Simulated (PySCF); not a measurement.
# C6H4BrNO2: the cost of one run

Programs: PySCF 2.14.0, with density-fitted response routines of our own. Each step states its level of theory. These are calculated values for one molecule, in the gas phase or a continuum, unless marked as measured. Atoms count from 0, in the outputs and in this text.

## Step 1: Starting geometry

14 atoms, charge 0, multiplicity 1; geometry from: GFN2-xTB.

Bonds of the start (Å): O0–N1 1.21, N1–O2 1.21, N1–C3 1.45, C3–C4 1.39, C4–C5 1.38, C5–C6 1.39, C6–C7 1.39, C7–Br8 1.90, C7–C9 1.38, C9–C3 1.39, C4–H10 1.08, C5–H11 1.08, C6–H12 1.08, C9–H13 1.08.

## Step 2: Optimising the geometry at PBE0-D3(BJ)/def2-SVP

What the job is given:

```
{"job": {"xc": "PBE0", "basis": "def2-SVP", "d3": "d3bj", "grid": 1, "kind": "geom"}, "charge": 0, "multiplicity": 1}
O      2.973865     0.886382    -0.138776
N      2.335334    -0.132413    -0.001330
O      2.807446    -1.237304     0.139701
C      0.891384    -0.017924    -0.006270
C      0.305974     1.231717    -0.163031
C     -1.073985     1.330518    -0.165095
C     -1.857257     0.198075    -0.012842
C     -1.250629    -1.041301     0.141667
Br    -2.327670    -2.592427     0.349061
C      0.126723    -1.166344     0.146954
H      0.935781     2.099780    -0.279664
H     -1.544882     2.293247    -0.286062
H     -2.933699     0.271417    -0.012750
H      0.610937    -2.123896     0.266272
```

Launch:

```bash
$ OMP_NUM_THREADS=1 python probes_run.py task.json out
```

One launch serves the whole session: the jobs run in the order shown.

**Question.** How long does this first job take on 1 thread of Arm Neoverse V1, shared host, and how much memory does it need?

About 2.5 min, with a peak of 0.82 GiB.
